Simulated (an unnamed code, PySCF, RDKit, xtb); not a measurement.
# BSnH2Cl: from the formula to a structure, part 2 of 2

Only the formula BSnH2Cl is given. Aim: find the structure of lowest free energy at 298.15 K, then its properties.

xtb, the unnamed code and PySCF; isolated molecules. The steps go on from the part before.

**12. Density, orbitals and dipole (PBE0/def2-TZVPD)**

input.yaml

```yaml
crystal:
  periodic: [false, false, false]
  atoms:
    - {symbol: B, position_ang: [0.384359, 0.930095, -0.242057]}
    - {symbol: Cl, position_ang: [0.927095, 0.951776, 1.728743]}
    - {symbol: Sn, position_ang: [-1.150023, -0.270149, 0.891295]}
    - {symbol: H, position_ang: [1.237474, 0.325364, -0.851564]}
    - {symbol: H, position_ang: [0.096316, 2.062885, -0.556417]}
basis:
  gaussian:
    orbitals: def2-TZVPD
magnetization:
  spin_polarized: false
hamiltonian:
  xc: {name: PBE0}
output:
  forces: true
  orbitals: {seedname: orbitals}
```

Launch:

```console
$ dft run input.yaml --threads 1 --pin off --max-ram 2610MiB --events-out events.jsonl --progress --plain --runs-dir runs
```

Output, shortened:

```text
Warning: RAYON_NUM_THREADS=1 ignored (pool sized by the plan → 1); use --threads N
Functional definition: PBE0
  name "PBE0"
[...]
1063 factors; their error is unknown
[...]
mean field -19058.84002949 eV, -700.3994525379 hartree, gradient 2.6e-5 eV, S^2 0.000000; 0 other end points of the search recorded, 0 dependent functions left out
[...]
reference -19058.84007065 eV, -700.3994540504 hartree; 23, 23 occupied and 134, 134 virtual orbitals, 1063 factors
Total energy: -19058.84007065 eV, -700.3994540504 hartree
Atom 0 at     0.384359     0.930095    -0.242057 Å, force     0.081305     0.075440    -0.129745 eV/Å
Atom 1 at     0.927095     0.951776     1.728743 Å, force    -0.219118    -0.112700    -0.183700 eV/Å
Atom 2 at    -1.150023    -0.270149     0.891295 Å, force     0.255562     0.160671     0.042193 eV/Å
Atom 3 at     1.237474     0.325364    -0.851564 Å, force    -0.196399     0.147678     0.171193 eV/Å
Atom 4 at     0.096316     2.062885    -0.556417 Å, force     0.078650    -0.271089     0.100059 eV/Å
Dipole moment:    -0.530241    -0.351304     0.018017 e Å
```

Run time: 13 s. Hardware: 1 thread of Intel Xeon at 2.50GHz (Skylake/Cascade Lake), shared host.

**13. Frequencies after a tight-binding relaxation (GFN2-xTB)**

start.xyz

```xyz
5
c728
B      0.384359     0.930095    -0.242057
Cl     0.927095     0.951776     1.728743
Sn    -1.150023    -0.270149     0.891295
H      1.237474     0.325364    -0.851564
H      0.096316     2.062885    -0.556417
```

Launch:

```console
$ xtb start.xyz --gfn 2 --ohess tight
```

Output, shortened:

```text
* xtb version 6.7.1
[...]
          :  # basis functions                  26          :
[...]
          :  # electrons                        16          :
[...]
          :  Hamiltonian                  GFN2-xTB          :
[...]
          :  net charge                          0          :
          :  unpaired electrons                  0          :
[...]
   *** convergence criteria satisfied after 16 iterations ***
[...]
   *** GEOMETRY OPTIMIZATION CONVERGED AFTER 9 ITERATIONS ***
[...]
   *** convergence criteria satisfied after 3 iterations ***
[...]
         ::                     SUMMARY                     ::
         :::::::::::::::::::::::::::::::::::::::::::::::::::::
         :: total energy              -8.933163893297 Eh    ::
         :: gradient norm              0.000087716287 Eh/a0 ::
         :: HOMO-LUMO gap              1.543447301020 eV    ::
         ::.................................................::
         :: SCC energy                -8.957660376280 Eh    ::
         :: -> isotropic ES            0.024382524334 Eh    ::
         :: -> anisotropic ES          0.004263452065 Eh    ::
         :: -> anisotropic XC         -0.004070849498 Eh    ::
         :: -> dispersion             -0.003297184802 Eh    ::
         :: repulsion energy           0.024496482983 Eh    ::
         :: add. restraining           0.000000000000 Eh    ::
         :: total charge               0.000000000000 e     ::
         :::::::::::::::::::::::::::::::::::::::::::::::::::::
[...]
         8        2.0000           -0.3331420              -9.0653 (HOMO)
         9                         -0.2764213              -7.5218 (LUMO)
[...]
     #   Z          covCN         q      C6AA      α(0)
     1   5 B        3.577     0.158    19.266     7.226
     2  17 Cl       1.575    -0.174   104.629    15.649
     3  50 Sn       1.722     0.191   460.819    46.141
     4   1 H        0.935    -0.087     5.137     3.544
     5   1 H        0.935    -0.087     5.137     3.544
[...]
          | TOTAL ENERGY               -8.933163893298 Eh   |
          | TOTAL ENTHALPY             -8.906541588232 Eh   |
          | TOTAL FREE ENERGY          -8.940688099579 Eh   |
          | GRADIENT NORM               0.000087739884 Eh/α |
[...]
```

**14. Electronic excitations (TD-B3LYP/def2-SVPD)**

An in-house driver calls PySCF's response routines at TD-B3LYP/def2-SVPD; it has no typed input.

Output:

```text
coarse grid: 24472 points
cycle   1  E = -697.0135641738  dE = -1.933e+01  |g| = 3.161e+00  |ddm| = 9.957e+00
cycle   2  E = -635.3738433103  dE =  6.164e+01  |g| = 8.565e+00  |ddm| = 1.905e+01
cycle   3  E = -700.3286064007  dE = -6.495e+01  |g| = 8.888e-01  |ddm| = 1.778e+01
cycle   4  E = -698.8946610835  dE =  1.434e+00  |g| = 1.948e+00  |ddm| = 3.331e+00
cycle   5  E = -700.4559730895  dE = -1.561e+00  |g| = 2.768e-01  |ddm| = 2.207e+00
cycle   6  E = -700.4706768867  dE = -1.470e-02  |g| = 2.332e-01  |ddm| = 7.616e-01
cycle   7  E = -700.4873334630  dE = -1.666e-02  |g| = 8.777e-02  |ddm| = 3.432e-01
cycle   8  E = -700.4902297203  dE = -2.896e-03  |g| = 3.503e-02  |ddm| = 1.423e-01
cycle   9  E = -700.4906596203  dE = -4.299e-04  |g| = 6.644e-03  |ddm| = 6.320e-02
cycle  10  E = -700.4906726551  dE = -1.303e-05  |g| = 1.517e-03  |ddm| = 1.369e-02
cycle  11  E = -700.4906735758  dE = -9.206e-07  |g| = 2.527e-04  |ddm| = 3.042e-03
final grid: 47744 points
cycle  12  E = -700.4906653338  dE = -2.242e-08  |g| = 1.904e-04  |ddm| = 1.723e-03
cycle  13  E = -700.4906653283  dE =  5.485e-09  |g| = 2.259e-04  |ddm| = 5.327e-04
cycle  14  E = -700.4906653453  dE = -1.700e-08  |g| = 3.708e-05  |ddm| = 3.212e-04
cycle  15  E = -700.4906653458  dE = -4.887e-10  |g| = 3.287e-06  |ddm| = 5.782e-05
converged SCF energy = -700.4906653458

Static polarisability (au): isotropic 75.313, principal 57.060 73.216 95.661

Singlet excitations
state   eV       nm        f      main configurations
  1   1.4444    858.4   0.00193   H->L 1.00
  2   2.8581    433.8   0.00250   H->L+1 0.99
  3   3.9618    312.9   0.00210   H-1->L 0.99
  4   4.7152    262.9   0.01303   H-2->L 0.97
  5   5.0548    245.3   0.00275   H-1->L+1 0.99
  6   5.3950    229.8   0.08156   H->L+2 0.69, H->L+4 0.26
  7   5.4295    228.4   0.02745   H->L+4 0.48, H->L+3 0.36, H->L+2 0.08
  8   5.5114    225.0   0.00929   H-3->L 0.97

Triplet excitations (Tamm-Dancoff, eV): 0.8983 2.1750 3.7238
```

The roots found:

| excited state | energy (eV) | strength |
| --- | --- | --- |
| 1 | 1.444 | 0.0019 |
| 2 | 2.858 | 0.0025 |
| 3 | 3.962 | 0.0021 |
| 4 | 4.715 | 0.0130 |
| 5 | 5.055 | 0.0027 |
| 6 | 5.395 | 0.0816 |
| 7 | 5.429 | 0.0274 |
| 8 | 5.511 | 0.0093 |

**15. The cation at the same geometry (PBE0/def2-TZVPD)**

Edit input.yaml of step 12 so:

```diff
@@ -9,10 +9,5 @@
 basis:
-  gaussian:
-    orbitals: def2-TZVPD
-magnetization:
-  spin_polarized: false
-hamiltonian:
-  xc: {name: PBE0}
-output:
-  forces: true
-  orbitals: {seedname: orbitals}
+  gaussian: {orbitals: def2-TZVPD}
+total_charge: 1
+magnetization: {spin_polarized: true, initial_magnetization: 1}
+hamiltonian: {xc: {name: PBE0}}
```

Launch:

```console
$ dft run input.yaml --threads 1 --pin off --max-ram 2610MiB --events-out events.jsonl --progress --plain --runs-dir runs
```

Output:

```text
Warning: RAYON_NUM_THREADS=1 ignored (pool sized by the plan → 1); use --threads N
[... 2 set-up lines as earlier in the session ...]
  parameter a = 0.25
  parameter kappa = 0.804
  parameter beta = 0.06672455060314922
  exchange = (1 - a)*pbe_x(kappa = kappa, mu = beta*pi^2/3) + a*exact_x
  correlation = pbe_c(beta = beta)
1063 factors; their error is unknown
mean field evaluation 1: about -19041.2305 eV, gradient 3.8e1 eV
mean field evaluation 2: about -18960.8901 eV, gradient 1.0e2 eV
mean field evaluation 4: about -19050.2212 eV, gradient 9.8e0 eV
mean field evaluation 8: about -19050.7184 eV, gradient 8.2e-2 eV
mean field evaluation 16: about -19050.8223 eV, gradient 2.7e-4 eV
mean field -19050.82225426 eV, -700.1048047328 hartree, gradient 7.9e-5 eV, S^2 0.755890; 0 other end points of the search recorded, 0 dependent functions left out
reference -19050.82229604 eV, -700.1048062685 hartree; 23, 22 occupied and 134, 135 virtual orbitals, 1063 factors
Total energy: -19050.82229604 eV, -700.1048062685 hartree
```

Run time: 16 s. Hardware: 1 thread of Intel Xeon at 2.50GHz (Skylake/Cascade Lake), shared host.

Difference from the parent: 8.02 eV.

**16. The anion at the same geometry (PBE0/def2-TZVPD)**

Edit input.yaml of step 15 so:

```diff
@@ -9,5 +9,11 @@
 basis:
-  gaussian: {orbitals: def2-TZVPD}
-total_charge: 1
-magnetization: {spin_polarized: true, initial_magnetization: 1}
-hamiltonian: {xc: {name: PBE0}}
+  gaussian:
+    orbitals: def2-TZVPD
+total_charge: -1
+magnetization:
+  spin_polarized: true
+  initial_magnetization: 1
+hamiltonian:
+  xc: pbe0
+scf:
+  lower_state_search: off
```

Launch:

```console
$ dft run input.yaml --threads 1 --pin off --max-ram 2610MiB --events-out events.jsonl --progress --plain --runs-dir runs
```

Output, shortened:

```text
Warning: RAYON_NUM_THREADS=1 ignored (pool sized by the plan → 1); use --threads N
[... 2 set-up lines as earlier in the session ...]
[...]
1063 factors; their error is unknown
[...]
mean field -19060.24573522 eV, -700.4511112709 hartree, gradient 8.0e-6 eV, S^2 0.755806; 0 other end points of the search recorded, 0 dependent functions left out
reference -19060.24577242 eV, -700.4511126378 hartree; 24, 23 occupied and 133, 134 virtual orbitals, 1063 factors
Total energy: -19060.24577242 eV, -700.4511126378 hartree
Checks for a lower state left out: stability, starts, cluster_reference, orbital_swaps, neighbouring_geometries, increment
```

It took 9.3 s on 1 thread of Intel Xeon at 2.50GHz (Skylake/Cascade Lake), shared host.

Parent less the species with the added electron: 1.41 eV.

**17. The triplet at the same geometry (PBE0/def2-TZVPD)**

Edit input.yaml of step 16 so:

```diff
@@ -1 +1,4 @@
+basis:
+  gaussian:
+    orbitals: def2-TZVPD
 crystal:
@@ -8,12 +11,6 @@
     - {symbol: H, position_ang: [0.096316, 2.062885, -0.556417]}
-basis:
-  gaussian:
-    orbitals: def2-TZVPD
-total_charge: -1
 magnetization:
   spin_polarized: true
-  initial_magnetization: 1
+  initial_magnetization: 2
 hamiltonian:
-  xc: pbe0
-scf:
-  lower_state_search: off
+  xc: {name: PBE0}
```

Launch:

```console
$ dft run input.yaml --threads 1 --pin off --max-ram 2610MiB --events-out events.jsonl --progress --plain --runs-dir runs
```

Output, shortened:

```text
Warning: RAYON_NUM_THREADS=1 ignored (pool sized by the plan → 1); use --threads N
[... 7 set-up lines as earlier in the session ...]
1063 factors; their error is unknown
mean field evaluation 1: about -19055.1969 eV, gradient 2.0e1 eV
mean field evaluation 2: about -19053.6186 eV, gradient 2.7e1 eV
mean field evaluation 4: about -19057.8023 eV, gradient 8.4e-1 eV
mean field evaluation 8: about -19057.9096 eV, gradient 3.8e-2 eV
mean field evaluation 16: about -19057.9096 eV, gradient 2.1e-4 eV
mean field -19057.90960053 eV, -700.3652599046 hartree, gradient 6.0e-5 eV, S^2 2.006687; 2 other end points of the search recorded, 0 dependent functions left out
reference -19057.90964113 eV, -700.3652613965 hartree; 24, 22 occupied and 133, 135 virtual orbitals, 1063 factors
Total energy: -19057.90964113 eV, -700.3652613965 hartree
```

Run time: 15 s. Hardware: 1 thread of Intel Xeon at 2.50GHz (Skylake/Cascade Lake), shared host.

It lies 0.93 eV above the singlet.

**18. Stability of the closed-shell solution (PBE0/def2-SVP)**

calc.py

```python
from pyscf import gto, dft

mol = gto.M(
    atom='''
B        0.384359       0.930095      -0.242057
Cl       0.927095       0.951776       1.728743
Sn      -1.150023      -0.270149       0.891295
H        1.237474       0.325364      -0.851564
H        0.096316       2.062885      -0.556417
''',
    max_memory=1860,
    verbose=3,
    basis='def2-svp',
    spin=0,
    ecp={'Sn': 'def2-svp'},
)

myscf = dft.RKS(mol, xc='pbe0')
myscf = myscf.density_fit(auxbasis='def2-universal-jkfit')
myscf.grids.level = 3
myscf.max_cycle = 100
myscf.kernel()
if not myscf.converged:
    myscf = myscf.newton().run(myscf.mo_coeff, myscf.mo_occ)

e_tot = myscf.e_tot
print('Final energy', e_tot)
mo_i, mo_e, stable_i, stable_e = myscf.stability(internal=True, external=True, return_status=True)
print('stable: internal', stable_i, 'external', stable_e)
```

Launch:

```console
$ OMP_NUM_THREADS=1 python calc.py
```

Output:

```text
converged SCF energy = -700.20627075285
Final energy -700.2062707528502
<class 'pyscf.df.df_jk.DFRKS'> wavefunction is stable in the internal stability analysis
<class 'pyscf.df.df_jk.DFRKS'> wavefunction is stable in the real -> complex stability analysis
<class 'pyscf.df.df_jk.DFRKS'> wavefunction is stable in the RHF/RKS -> UHF/UKS stability analysis
stable: internal True external True
```

**19. Outcome**

The summary covers parts 1 to 2.

```
                                                       quantity                                                                    value
                                         lowest structure found                                           [BH2]1[Cl][Sn]1 ‡, singlet, Cs
                                                  next finalist                           Cl[BH][SnH], singlet, 9.2 kcal/mol higher in G
                      share at equilibrium, among the finalists                                                                  100.0 %
                                                         funnel  17 starts, 11 minima at GFN2-xTB, 9 screening runs, 6 relaxed, 3 ranked
harmonic wavenumbers, lowest and highest (PBE0-D3(BJ)/def2-SVP)                                                        227 and 2654 cm⁻¹
                            rotational constants, same geometry                                            0.4305, 0.08779, 0.07435 cm⁻¹
                                dipole moment (PBE0/def2-TZVPD)                                                                   3.06 D
                                  HOMO energy (PBE0/def2-TZVPD)                                                                 -6.04 eV
                                  LUMO energy (PBE0/def2-TZVPD)                                                                 -3.13 eV
                                HOMO–LUMO gap (PBE0/def2-TZVPD)                                                                  2.91 eV
                         lowest excitation (TD-B3LYP/def2-SVPD)                                                      1.44 eV (f = 0.002)
                   strongest of the states computed, same level                                                      5.39 eV (f = 0.082)
            lowest triplet excitation, same level, Tamm-Dancoff                                                                  0.90 eV
                                     vertical ionisation energy                                                                  8.02 eV
                                     vertical electron affinity                                                                  1.41 eV
                                  vertical triplet less singlet                                                                 +0.93 eV
```

In words: The lowest structure found is `[BH2]1[Cl][Sn]1` ‡. It came from a random start; the drawn patterns missed it. The margin of 9.2 kcal/mol over the next finalist is beyond the usual error of the last level; it says nothing of structures that weren't ranked. Spin-orbit coupling, which matters for elements this heavy, is left out. One minimum inside the window was never screened. Lowest found is not proven lowest: the search is finite, and each finalist counts with one conformer.

‡ marks the bonded skeleton alone, with all bonds drawn single: no Lewis structure was assigned that passes a check against the bond lengths.
